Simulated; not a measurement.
# FePt: a trial structure relaxed, part 2 of 3

Aim: relax FePt from this start, CuPt (L1_1) type (R-3m, No. 166), and see where it ends.

DFT PBE, scalar-relativistic, plane waves, PAW. The steps go on from the part before.

## Step 3: Rough relaxation on the coarse mesh

Input file input.yaml:

```yaml
crystal:
  lattice:
    - [1.3545063329, 0.7820245959, 4.3143535048]
    - [-1.3545063329, 0.7820245959, 4.3143535048]
    - [0.0, -1.5640491918, 4.3143535048]
  atoms:
    - { symbol: Fe, position: [0.0, 0.0, 0.0], spin: 3.17 }
    - { symbol: Pt, position: [0.5, 0.5, 0.5], spin: 0.32 }
basis:
  ecutwfc: 420
kpoints:
  mp_grid: { grid: [6, 6, 6] }
hamiltonian:
  xc: pbe
scf:
  occupations: { method: gaussian, width: 0.1 }
  lower_state_search: "off"
output:
  forces: true
  stress: true
  eigenvalues: true
  populations: true
magnetization:
  spin_polarized: true
relax:
  adjacent_minimum: "off"
  f_tol: 0.04
  max_steps: 70
  cell: { stress_tol: 0.4 }
```

Run with:

```console
dft run input.yaml --threads 1 --pin off --max-ram 2560MiB --backend cpu --events-out ev --progress --plain --runs-dir out
```

Standard output:

```text
Warning: RAYON_NUM_THREADS=1 ignored (pool sized by the plan → 1); use --threads N
basis.fft_grid_basis auto: the FFT boxes are laid along the combinations [[1, 0, -1], [0, 1, -1], [0, 0, 1]] of the cell's own vectors, 2.709, 2.709 and 4.589 Å long. The dense box has 20×20×32 points. Along the cell's own vectors, as sized, it would have 32×32×32, 2.56 times as many. Of the 12 symmetry operations that the crystal satisfies within crystal.symmetry.tolerance (time reversal apart; of a slab, those that keep its plane) the dense box along the cell's own vectors carries 12, and the one as laid loses 8 of those. basis.fft_grid_basis: typed keeps the cell's own vectors: state it where this run's energies or levels are differenced outside the engine with another run's, or held beside a run that keeps those vectors.
Engine: dft, aarch64-unknown-linux-gnu
Pseudopotentials: kind: paw
Pseudopotential: Fe, paw, valence charge 16, recommended cutoff 420 eV (normal), Fe.paw
Pseudopotential: Pt, paw, valence charge 18, recommended cutoff 420 eV (normal), Pt.paw
Functional definition: PBE
  parameter kappa = 0.804
  parameter beta = 0.06672455060314922
  exchange = pbe_x(kappa = kappa, mu = beta*pi^2/3)
  correlation = pbe_c(beta = beta)
Crystal: 2 atoms, lattice volume = 27.420 Å³
Basis set: ecut = 420 eV, 537 PW (Γ), FFT grids on a1−a3, a2−a3, a3, exchange–correlation on 40×40×64 points (8 copies of the dense FFT grid, shifted against one another)
Bands: 23, of which v1, the nominal top of the filled ones, is band 17 counted from 1 (16 counted from 0)
Symmetry: 12 space group operations
Space group: R-3m (ITA 166), of the structure as read, at distance tolerance 3.0e-5 Å
Magnetic group: BNS 166.97 (UNI 1327), of the structure as read, at distance tolerance 3.0e-5 Å
k-points: 32 of 216
Non-local potential: Fe, projectors of the file, l = 0: 3, l = 1: 2, l = 2: 3, l = 3: 1
Non-local potential: Pt, projectors of the file, l = 0: 3, l = 1: 2, l = 2: 2, l = 3: 1
PAW form: soft (Blöchl's): semilocal exchange-correlation on the pseudo side does not see the compensation charge
PAW one-centre angular grid: Fe, 590 points (default); XC on 64 Gauss nodes
PAW one-centre angular grid: Pt, 590 points (default); XC on 64 Gauss nodes
Initial density: superposition of atomic densities (chi_scale 0.1, normalization cell)
Starting moments: Σ|m| = 3.49 μB on 2 of 2 sites
Initial wavefunctions: pseudopotential atomic-orbital guess
Functional: x = pbe(κ = 0.804, μ = 0.2195149727645171), c = pbe(β = 0.06672455060314922)
SCF iter   1: F=—  HF=-17006.500141 eV  |F-HF|=—  |Δ(HF+E_count)|=         —  Δρ=2.37e-1 (↑1.05e-1 ↓2.37e-1)  dr2=4.60e1  dr2_m=2.62e0  M=1.764 μB ∫|m|=1.849 μB  β_m=0.30  ethr=3.10e-3  ⟨swp⟩=4.7  Hψ=5482  notcnv=0
preconditioner: auto → none  [metal: Δε(μ)=0.007 eV  Ē_g=9.572 eV  σ=0.100 eV  W_gap=0.04  n_scr=8 (ndim 8)  ℏωp=30.1 eV  f_vac=0.000  D(μ)=2.72/eV (n_scr^D=28)  sad-step TF]
SCF iter   2: F=—  HF=-17004.732834 eV  |F-HF|=—  |Δ(HF+E_count)|=    1.77e0  Δρ=1.08e-1 (↑9.73e-2 ↓1.08e-1)  dr2=8.18e0  dr2_m=5.96e-2  M=2.919 μB ∫|m|=2.955 μB  β_m=0.30  ethr=3.10e-3  ⟨swp⟩=3.0  Hψ=3531  notcnv=0  defer=70
SCF iter   3: F=—  HF=-17003.685133 eV  |F-HF|=—  |Δ(HF+E_count)|=    1.05e0  Δρ=4.48e-2 (↑1.47e-2 ↓4.48e-2)  dr2=3.37e-1  dr2_m=1.73e-1  M=3.107 μB ∫|m|=3.173 μB  β_m=1.00  ethr=3.10e-3  ⟨swp⟩=2.7  Hψ=3327  notcnv=0  defer=82
SCF iter   4: F=—  HF=-17003.688638 eV  |F-HF|=—  |Δ(HF+E_count)|=   3.51e-3  Δρ=1.43e-2 (↑7.81e-3 ↓1.43e-2)  dr2=8.57e-2  dr2_m=6.91e-3  M=3.112 μB ∫|m|=3.243 μB  β_m=1.00  ethr=9.92e-4  ⟨swp⟩=2.1  Hψ=2023  notcnv=0  defer=80
SCF iter   5: F=—  HF=-17003.736607 eV  |F-HF|=—  |Δ(HF+E_count)|=   4.80e-2  Δρ=3.86e-3 (↑3.86e-3 ↓3.26e-3)  dr2=1.05e-2  dr2_m=6.62e-4  M=3.063 μB ∫|m|=3.219 μB  β_m=0.30  ethr=2.52e-4  ⟨swp⟩=2.5  Hψ=2276  notcnv=0  defer=81
Mixer restart at iter 5: flushing history
spin-set hold released at iteration 5 (site moments contracting): the magnetisation degrees of freedom join the quasi-Newton model from the next iteration; the mixer history was flushed
SCF iter   6: F=—  HF=-17003.771801 eV  |F-HF|=—  |Δ(HF+E_count)|=   3.52e-2  Δρ=9.69e-3 (↑4.65e-3 ↓9.69e-3)  dr2=7.71e-2  dr2_m=3.09e-3  M=3.140 μB ∫|m|=3.295 μB  β_m=0.37  ethr=3.09e-5  ⟨swp⟩=2.5  Hψ=2636  notcnv=0  defer=80
SCF iter   7: F=—  HF=-17003.827142 eV  |F-HF|=—  |Δ(HF+E_count)|=   5.53e-2  Δρ=1.91e-2 (↑1.36e-2 ↓1.91e-2)  dr2=3.90e-1  dr2_m=3.71e-3  M=3.031 μB ∫|m|=3.196 μB  β_m=0.09  ethr=3.09e-5  ⟨swp⟩=2.1  Hψ=3005  notcnv=0  defer=82  recentre
SCF iter   8: F=—  HF=-17003.782977 eV  |F-HF|=—  |Δ(HF+E_count)|=   4.42e-2  Δρ=3.40e-3 (↑3.40e-3 ↓1.64e-3)  dr2=6.14e-3  dr2_m=5.79e-4  M=3.077 μB ∫|m|=3.242 μB  β_m=0.17  ethr=3.09e-5  ⟨swp⟩=2.2  Hψ=2904  notcnv=0  defer=81
SCF iter   9: F=—  HF=-17003.798517 eV  |F-HF|=—  |Δ(HF+E_count)|=   1.55e-2  Δρ=2.45e-3 (↑1.96e-3 ↓2.45e-3)  dr2=2.52e-4  dr2_m=1.14e-3  M=3.102 μB ∫|m|=3.275 μB  β_m=0.42  ethr=1.81e-5  ⟨swp⟩=2.1  Hψ=2401  notcnv=0  defer=77
SCF iter  10: F=—  HF=-17003.798857 eV  |F-HF|=—  |Δ(HF+E_count)|=   3.40e-4  Δρ=1.02e-3 (↑7.28e-4 ↓1.02e-3)  dr2=1.25e-4  dr2_m=1.84e-4  M=3.106 μB ∫|m|=3.283 μB  β_m=0.71  ethr=7.40e-7  ⟨swp⟩=2.1  Hψ=2365  notcnv=0  defer=77
SCF iter  11: F=—  HF=-17003.798900 eV  |F-HF|=—  |Δ(HF+E_count)|=   4.29e-5  Δρ=2.93e-4 (↑2.73e-4 ↓2.93e-4)  dr2=7.34e-5  dr2_m=6.99e-6  M=3.106 μB ∫|m|=3.284 μB  β_m=0.67  ethr=3.68e-7  ⟨swp⟩=1.9  Hψ=1806  notcnv=0  defer=77
SCF iter  12: F=—  HF=-17003.798902 eV  |F-HF|=—  |Δ(HF+E_count)|=   2.42e-6  Δρ=1.79e-4 (↑1.79e-4 ↓1.48e-4)  dr2=2.66e-5  dr2_m=2.41e-6  M=3.105 μB ∫|m|=3.284 μB  β_m=0.71  ethr=2.16e-7  ⟨swp⟩=1.0  Hψ=1395  notcnv=0  defer=77
SCF iter  13: F=—  HF=-17003.798901 eV  |F-HF|=—  |Δ(HF+E_count)|=   1.37e-6  Δρ=1.09e-4 (↑1.09e-4 ↓7.46e-5)  dr2=8.45e-6  dr2_m=1.06e-6  M=3.105 μB ∫|m|=3.283 μB  β_m=0.71  ethr=7.84e-8  ⟨swp⟩=1.0  Hψ=1395  notcnv=0  defer=77
SCF iter  14: F=—  HF=-17003.798900 eV  |F-HF|=—  |Δ(HF+E_count)|=   4.58e-7  Δρ=7.78e-5 (↑7.78e-5 ↓5.25e-5)  dr2=3.74e-6  dr2_m=4.90e-7  M=3.105 μB ∫|m|=3.283 μB  β_m=0.85  ethr=2.49e-8  ⟨swp⟩=1.0  Hψ=1395  notcnv=0  defer=77
SCF iter  15: F=-17003.798900 eV  HF=-17003.798900 eV  |F-HF|=7.28e-10  |Δ(HF+E_count)|=   2.56e-7  Δρ=4.04e-6 (↑3.98e-6 ↓4.04e-6)  dr2=3.90e-9  dr2_m=2.11e-9  M=3.104 μB ∫|m|=3.283 μB  ethr=2.94e-10  ⟨swp⟩=6.6  Hψ=5928  notcnv=0
SCF 1 converged in 15 iterations: F = -17003.798900 eV  dr2 = 3.90e-9
relax step   1: F+E_penalty+E_count = -17003.79890012 eV  Δ(F+E_penalty+E_count) = +0.000e0 eV  max|allowed force component| = 3.287e-29 eV/Å  Δτ_max = 0.0000 Å  P = +5.533 GPa  Ω = 27.420 Å³  (15 SCF iters, dr2 threshold 1.00e-7 eV, accepted)
Crystal: 2 atoms, lattice volume = 28.405 Å³
Basis set: ecut = 420 eV, 555 PW (Γ), FFT grids on a1−a3, a2−a3, a3, exchange–correlation on 40×40×64 points (8 copies of the dense FFT grid, shifted against one another)
Initial density: handed on by an earlier stage of this run
Starting moments: Σ|m| = 3.49 μB on 2 of 2 sites; this step starts from the density that it was given
Initial wavefunctions: those handed on with the density
iter 1 solved again at ethr=4.84e-4 eV; its pass at ethr=3.10e-3 eV (dr2=1.64e-1 eV) is discarded
SCF iter   1: F=—  HF=-17003.826845 eV  |F-HF|=—  |Δ(HF+E_count)|=         —  Δρ=1.32e-2 (↑6.88e-3 ↓1.32e-2)  dr2=1.65e-1  dr2_m=1.17e-2  M=3.212 μB ∫|m|=3.399 μB  β_m=0.30  ethr=4.84e-4  ⟨swp⟩=1.0  Hψ=7642  notcnv=0
preconditioner: auto → none  [metal: Δε(μ)=0.062 eV  Ē_g=9.546 eV  σ=0.100 eV  W_gap=0.32  n_scr=8 (ndim 8)  ℏωp=29.6 eV  f_vac=0.000  D(μ)=1.34/eV (n_scr^D=16)]
SCF iter   2: F=—  HF=-17003.879243 eV  |F-HF|=—  |Δ(HF+E_count)|=   5.24e-2  Δρ=2.43e-2 (↑1.58e-2 ↓2.43e-2)  dr2=6.18e-1  dr2_m=6.75e-3  M=3.056 μB ∫|m|=3.252 μB  β_m=0.18  ethr=4.84e-4  ⟨swp⟩=2.2  Hψ=2243  notcnv=0  recentre
SCF iter   3: F=—  HF=-17003.813497 eV  |F-HF|=—  |Δ(HF+E_count)|=   6.57e-2  Δρ=3.47e-3 (↑3.47e-3 ↓1.86e-3)  dr2=1.25e-3  dr2_m=1.42e-3  M=3.123 μB ∫|m|=3.317 μB  β_m=0.26  ethr=4.84e-4  ⟨swp⟩=2.0  Hψ=2267  notcnv=0  defer=79
SCF iter   4: F=—  HF=-17003.813569 eV  |F-HF|=—  |Δ(HF+E_count)|=   7.20e-5  Δρ=2.77e-3 (↑1.57e-3 ↓2.77e-3)  dr2=1.92e-3  dr2_m=1.06e-3  M=3.132 μB ∫|m|=3.324 μB  β_m=0.26  ethr=3.68e-6  ⟨swp⟩=2.4  Hψ=2043  notcnv=0  defer=79
SCF iter   5: F=—  HF=-17003.813638 eV  |F-HF|=—  |Δ(HF+E_count)|=   6.95e-5  Δρ=8.19e-4 (↑8.19e-4 ↓3.67e-4)  dr2=3.43e-4  dr2_m=7.42e-5  M=3.123 μB ∫|m|=3.315 μB  β_m=0.35  ethr=3.68e-6  ⟨swp⟩=1.8  Hψ=1676  notcnv=0  defer=79
SCF iter   6: F=—  HF=-17003.813633 eV  |F-HF|=—  |Δ(HF+E_count)|=   5.11e-6  Δρ=1.89e-4 (↑1.58e-4 ↓1.89e-4)  dr2=9.56e-6  dr2_m=4.65e-6  M=3.126 μB ∫|m|=3.317 μB  β_m=0.51  ethr=1.01e-6  ⟨swp⟩=1.6  Hψ=1534  notcnv=0  defer=79
SCF iter   7: F=—  HF=-17003.813635 eV  |F-HF|=—  |Δ(HF+E_count)|=   1.36e-6  Δρ=2.05e-4 (↑1.03e-4 ↓2.05e-4)  dr2=2.87e-5  dr2_m=1.37e-6  M=3.127 μB ∫|m|=3.318 μB  β_m=0.51  ethr=2.81e-8  ⟨swp⟩=2.0  Hψ=2166  notcnv=0  defer=79
SCF iter   8: F=—  HF=-17003.813632 eV  |F-HF|=—  |Δ(HF+E_count)|=   2.48e-6  Δρ=2.81e-5 (↑2.72e-5 ↓2.81e-5)  dr2=5.83e-7  dr2_m=1.05e-7  M=3.127 μB ∫|m|=3.317 μB  β_m=0.60  ethr=2.81e-8  ⟨swp⟩=2.0  Hψ=1611  notcnv=0  defer=79
SCF iter   9: F=-17003.813632 eV  HF=-17003.813632 eV  |F-HF|=3.31e-8  |Δ(HF+E_count)|=   5.44e-9  Δρ=1.18e-5 (↑1.18e-5 ↓7.50e-6)  dr2=4.81e-8  dr2_m=1.80e-8  M=3.127 μB ∫|m|=3.317 μB  ethr=5.88e-10  ⟨swp⟩=6.9  Hψ=5774  notcnv=0
SCF 2 converged in 9 iterations: F = -17003.813632 eV  dr2 = 4.81e-8
relax step   2: F+E_penalty+E_count = -17003.81363223 eV  Δ(F+E_penalty+E_count) = -1.473e-2 eV  max|allowed force component| = 2.188e-28 eV/Å  Δτ_max = 0.0000 Å  P = -2.041 GPa  Ω = 28.405 Å³  energy of the carried Pulay correction = -5.282e-4 eV  (9 SCF iters, dr2 threshold 2.00e-7 eV, accepted)
Crystal: 2 atoms, lattice volume = 28.145 Å³
iter 1 solved again at ethr=1.11e-5 eV; its pass at ethr=3.10e-3 eV (dr2=3.78e-3 eV) is discarded
SCF iter   1: F=—  HF=-17003.816094 eV  |F-HF|=—  |Δ(HF+E_count)|=         —  Δρ=2.01e-3 (↑1.19e-3 ↓2.01e-3)  dr2=3.82e-3  dr2_m=3.47e-4  M=3.109 μB ∫|m|=3.296 μB  β_m=0.30  ethr=1.11e-5  ⟨swp⟩=2.4  Hψ=6731  notcnv=0
preconditioner: auto → none  [metal: Δε(μ)=0.058 eV  Ē_g=9.579 eV  σ=0.100 eV  W_gap=0.30  n_scr=8 (ndim 8)  ℏωp=29.7 eV  f_vac=0.000  D(μ)=0.71/eV (n_scr^D=2)]
SCF iter   2: F=—  HF=-17003.816868 eV  |F-HF|=—  |Δ(HF+E_count)|=   7.73e-4  Δρ=3.44e-3 (↑2.65e-3 ↓3.44e-3)  dr2=1.38e-2  dr2_m=1.02e-4  M=3.135 μB ∫|m|=3.321 μB  β_m=0.17  ethr=1.11e-5  ⟨swp⟩=2.0  Hψ=1863  notcnv=0  recentre
SCF iter   3: F=—  HF=-17003.815687 eV  |F-HF|=—  |Δ(HF+E_count)|=   1.18e-3  Δρ=8.58e-4 (↑6.58e-4 ↓8.58e-4)  dr2=4.65e-4  dr2_m=1.07e-4  M=3.114 μB ∫|m|=3.301 μB  β_m=0.25  ethr=1.11e-5  ⟨swp⟩=1.8  Hψ=1675  notcnv=0
SCF iter   4: F=—  HF=-17003.815634 eV  |F-HF|=—  |Δ(HF+E_count)|=   5.28e-5  Δρ=2.64e-4 (↑2.64e-4 ↓2.46e-4)  dr2=1.17e-5  dr2_m=1.29e-5  M=3.116 μB ∫|m|=3.303 μB  β_m=0.44  ethr=1.37e-6  ⟨swp⟩=1.1  Hψ=1500  notcnv=0
SCF iter   5: F=—  HF=-17003.815639 eV  |F-HF|=—  |Δ(HF+E_count)|=   4.21e-6  Δρ=2.21e-4 (↑1.17e-4 ↓2.21e-4)  dr2=3.52e-5  dr2_m=3.21e-6  M=3.114 μB ∫|m|=3.302 μB  β_m=0.44  ethr=3.44e-8  ⟨swp⟩=2.1  Hψ=2409  notcnv=0
SCF iter   6: F=—  HF=-17003.815635 eV  |F-HF|=—  |Δ(HF+E_count)|=   3.24e-6  Δρ=3.76e-5 (↑1.97e-5 ↓3.76e-5)  dr2=3.60e-7  dr2_m=1.11e-7  M=3.115 μB ∫|m|=3.302 μB  β_m=0.57  ethr=3.44e-8  ⟨swp⟩=1.6  Hψ=1633  notcnv=0
SCF iter   7: F=-17003.815635 eV  HF=-17003.815635 eV  |F-HF|=3.00e-8  |Δ(HF+E_count)|=   1.60e-8  Δρ=8.02e-6 (↑6.53e-6 ↓8.02e-6)  dr2=4.18e-8  dr2_m=5.40e-9  M=3.115 μB ∫|m|=3.302 μB  ethr=5.88e-10  ⟨swp⟩=4.0  Hψ=4600  notcnv=0
SCF 3 converged in 7 iterations: F = -17003.815635 eV  dr2 = 4.18e-8
relax step   3: F+E_penalty+E_count = -17003.81563537 eV  Δ(F+E_penalty+E_count) = -2.003e-3 eV  max|allowed force component| = 2.945e-29 eV/Å  Δτ_max = 0.0000 Å  P = -0.151 GPa  Ω = 28.145 Å³  energy of the carried Pulay correction = -3.882e-4 eV  (7 SCF iters, dr2 threshold 2.00e-7 eV, accepted)
Initial wavefunctions: pseudopotential atomic-orbital guess (no wavefunctions were taken with the density)
iter 1 solved again at ethr=3.06e-8 eV; its pass at ethr=3.10e-3 eV (dr2=1.04e-5 eV) is discarded
SCF iter   1: F=—  HF=-17003.815380 eV  |F-HF|=—  |Δ(HF+E_count)|=         —  Δρ=5.47e-4 (↑5.47e-4 ↓3.22e-4)  dr2=4.57e-6  dr2_m=3.57e-6  M=3.115 μB ∫|m|=3.303 μB  β_m=0.30  ethr=3.06e-8  ⟨swp⟩=3.0  Hψ=9815  notcnv=0
preconditioner: auto → none  [metal: Δε(μ)=0.064 eV  Ē_g=9.576 eV  σ=0.100 eV  W_gap=0.32  n_scr=8 (ndim 8)  ℏωp=29.7 eV  f_vac=0.000  D(μ)=0.78/eV (n_scr^D=2)]
SCF iter   2: F=—  HF=-17003.815700 eV  |F-HF|=—  |Δ(HF+E_count)|=   3.20e-4  Δρ=3.83e-4 (↑3.83e-4 ↓2.25e-4)  dr2=2.22e-6  dr2_m=1.75e-6  M=3.115 μB ∫|m|=3.303 μB  β_m=0.64  ethr=1.34e-8  ⟨swp⟩=1.0  Hψ=1472  notcnv=0
SCF iter   3: F=—  HF=-17003.816019 eV  |F-HF|=—  |Δ(HF+E_count)|=   3.19e-4  Δρ=5.44e-5 (↑3.05e-5 ↓5.44e-5)  dr2=2.91e-6  dr2_m=7.04e-8  M=3.115 μB ∫|m|=3.302 μB  β_m=0.40  ethr=6.53e-9  ⟨swp⟩=1.6  Hψ=1698  notcnv=0
SCF iter   4: F=—  HF=-17003.816019 eV  |F-HF|=—  |Δ(HF+E_count)|=   2.63e-7  Δρ=4.88e-6 (↑4.88e-6 ↓4.73e-6)  dr2=1.62e-8  dr2_m=9.86e-10  M=3.115 μB ∫|m|=3.302 μB  β_m=0.46  ethr=6.53e-9  ⟨swp⟩=1.0  Hψ=1472  notcnv=0
SCF iter   5: F=-17003.816020 eV  HF=-17003.816020 eV  |F-HF|=1.56e-9  |Δ(HF+E_count)|=   9.09e-7  Δρ=2.89e-6 (↑2.89e-6 ↓1.78e-6)  dr2=1.00e-9  dr2_m=8.56e-10  M=3.115 μB ∫|m|=3.302 μB  ethr=3.76e-12  ⟨swp⟩=2.7  Hψ=5216  notcnv=0
SCF 4 converged in 5 iterations: F = -17003.816020 eV  dr2 = 1.00e-9
relax step   4: F+E_penalty+E_count = -17003.81601996 eV  Δ(F+E_penalty+E_count) = -3.846e-4 eV  max|allowed force component| = 3.366e-29 eV/Å  Δτ_max = 0.0000 Å  P = -0.155 GPa  Ω = 28.145 Å³  stress off target by 1.80e-1 GPa  SCF on the basis re-selected at this cell (its energy is not comparable with the rows above)  (5 SCF iters)
basis re-selected at this cell: Δ(F+E_penalty+E_count) = -3.846e-4 eV, ΔP = -0.004 GPa vs the last step (what re-selecting the basis moved, of the pressure what is left beyond the Pulay correction that the steps carried, after the strain that the cell walked since its last selection, with what the two solves' SCF thresholds leave and, on support functions, any second-order correction that the steps lacked; it is no measure of the basis error at this ecutwfc). This SCF's stress stands 1.80e-1 GPa from its target on what of the cell is left free (relax.cell.stress_tol is 4.00e-1 GPa) and its largest allowed force component is 3.37e-29 eV/Å (relax.f_tol is 4.00e-2 eV/Å): within both
SCF converged after 5 iterations
Magnetization: 3.1151 μB (18.5576 up, 15.4424 down)
Absolute magnetization: 3.3030 μB (∫|ρ↑−ρ↓|, with the PAW one-centre terms)
Spin contamination: 0.0849 ħ² per cell (⟨S²⟩ above its minimum at these occupations)
Per-site moments (μB) at R_I (Å): [(2.9271647400037, 1.115374214280632), (0.2616132106917147, 1.115374214280632)]
Free energy (F): -17003.816020 eV
Harris-Foulkes:  -17003.816020 eV  (|F-HF|=1.56e-9)
Internal energy: -17003.812114 eV  (E = F + TS)
E sigma→0 (E₀):  -17003.814067 eV
Entropy (-TS):   -0.003906 eV (-1.953 meV/atom)
Fermi energy:    20.144435 eV
--- Per-component energies (eV) ---
  E_band       = -382.093967
  E_kinetic    = 983.799822
  E_local      = -3703.046977  (includes V_loc(G=0)·N_el)
  E_nonlocal   = 422.151256
  E_hartree    = 1479.455427
  E_xc         = -378.668148
  E_vxc        = -453.279867  (∫ρ·V_xc dr)
  E_paw        = -10822.363136  (= ΣΔE_a)
  E_vpaw       = -590.631879  (= ΣTr[D̂ρ^β])
  E_aug_tail   = 0.001082  (compensation charges beyond the density's cutoff)
  E_ewald      = -4985.141441
  E_smearing   = -0.003906  (= −TS)
  E_closure    = 0.000000  (closes the sum)
  Σ components = -17003.816020   (vs F -17003.816020, Δ=0.00e0)
--- Forces (eV/Å), atoms counted from 1 ---
  atom   1  Fe    -0.00000000     0.00000000     0.00000000
  atom   2  Pt    -0.00000000     0.00000000    -0.00000000
  max |Σ_I F_I| component: 6.73e-29 eV/Å
--- Stress (GPa, compression-positive) ---
       -0.179754       0.000000       0.000000
        0.000000      -0.179754      -0.000000
        0.000000      -0.000000      -0.105018
  P = ⅓ Tr σ = -0.1548 GPa (-1.548 kbar)
--- Band table (eV; the first three rows and the last of 64) ---
  k-point 0 ↑: bands = ["-78.6919", "-68.5310", "-34.7311", "-34.4242", "-34.4242", "-32.8419", "-32.7404", "-32.7404", "10.4461", "13.6455", "16.1091", "16.1091", "17.0485", "17.2076", "17.2076", "18.1964", "18.1964", "19.4936", "19.4936", "19.5707", "25.6290", "35.2417", "37.5950"]
  k-point 1 ↑: bands = ["-78.6844", "-68.5265", "-34.7228", "-34.4592", "-34.4328", "-32.8549", "-32.8316", "-32.7685", "11.4420", "14.2781", "15.6696", "16.4880", "16.7818", "17.2487", "17.4207", "17.5497", "17.9655", "18.3254", "19.2593", "22.4533", "25.9577", "34.4313", "36.8838"]
  k-point 2 ↑: bands = ["-78.6693", "-68.5175", "-34.7065", "-34.5289", "-34.4499", "-33.0797", "-32.8242", "-32.8106", "13.2340", "14.7738", "15.2588", "16.3423", "16.8148", "17.1110", "17.5346", "18.0659", "18.7554", "18.9340", "19.2055", "24.5239", "27.5393", "29.1206", "32.8981"]
  k-point 31 ↓: bands = ["-78.5253", "-65.1599", "-32.6245", "-32.5527", "-32.5527", "-31.3464", "-31.1568", "-31.1568", "11.5299", "14.1812", "15.9794", "16.4830", "16.4830", "18.8410", "18.8410", "19.3053", "20.2848", "20.2848", "21.3533", "21.3533", "32.5438", "34.9231", "35.8334"]
--- Relaxed structure (3 steps of the walk, 3 accepted, 1 SCFs on fresh bases) ---
  F+E_penalty+E_count = -17003.81601996 eV   max|allowed force component| = 3.366e-29 eV/Å   (the final SCF, on the basis selected at the relaxed cell)
  cell:  # Å, volume = 28.1447 Å³
    - [1.3579981553556157, 0.7840406005535805, 4.405632436800493]
    - [-1.3579981553556157, 0.7840406005535805, 4.405632436800493]
    - [-2.224816615518096e-34, -1.5680812011071603, 4.405632436800493]
  atoms:
    - { symbol: Fe, position: [2.9556332860000325e-34, 2.940822155356351e-34, 3.775557313732982e-34] }
    - { symbol: Pt, position: [0.49999999999999994, 0.49999999999999994, 0.5000000000000001] }
--- Löwdin populations: 2 sites ---
  site symbol       q [e]    m [muB]
     0     Fe     15.6152     2.9227
     1     Pt     17.9870     0.2905
  spilling = 0.011700 (of n_electrons = 34.000000)
```

It took 9.7 s on 1 thread of Arm Neoverse V2, shared host; peak memory 0.31 GiB.

The steps of the relaxation:

| step | energy from step 1 (eV/cell) | largest force component (eV/Å) | pressure (GPa) | volume (Å³) |
| --- | --- | --- | --- | --- |
| 1 | 0.0000 | 0.0000 | 5.53 | 27.42 |
| 2 | -0.0147 | 0.0000 | -2.04 | 28.40 |
| 3 | -0.0167 | 0.0000 | -0.15 | 28.14 |
| 4 | -0.0171 | 0.0000 | -0.15 | 28.14 |

Step 1 is the start. Step 4 repeats the geometry before it on a plane-wave basis chosen anew for that cell, so its energy need not be comparable with the rows above.

Lengths and angles in the start's conventional setting:

|  | before | after | change |
| --- | --- | --- | --- |
| a (Å) | 2.709 | 2.716 | +0.3 % |
| b (Å) | 2.709 | 2.716 | +0.3 % |
| c (Å) | 12.943 | 13.217 | +2.1 % |
| volume (Å³/atom) | 13.71 | 14.07 | +2.6 % |
| shortest distance (Å) | 2.665 | 2.704 | +1.5 % |
| space group (0.01 Å) | R-3m | R-3m | same |

Forces and stress were held to the start's 12 operations: a distortion of lower symmetry was not tested.

Per atom:

| atom | moment in the atom's sphere (μB) | Löwdin electrons |
| --- | --- | --- |
| Fe1 | 2.93 | 15.62 |
| Pt2 | 0.26 | 17.99 |

The Löwdin counts miss 0.40 of the 34 electrons, which the atomic orbitals do not span, so they are no charges.

[end of part 2 of 3]
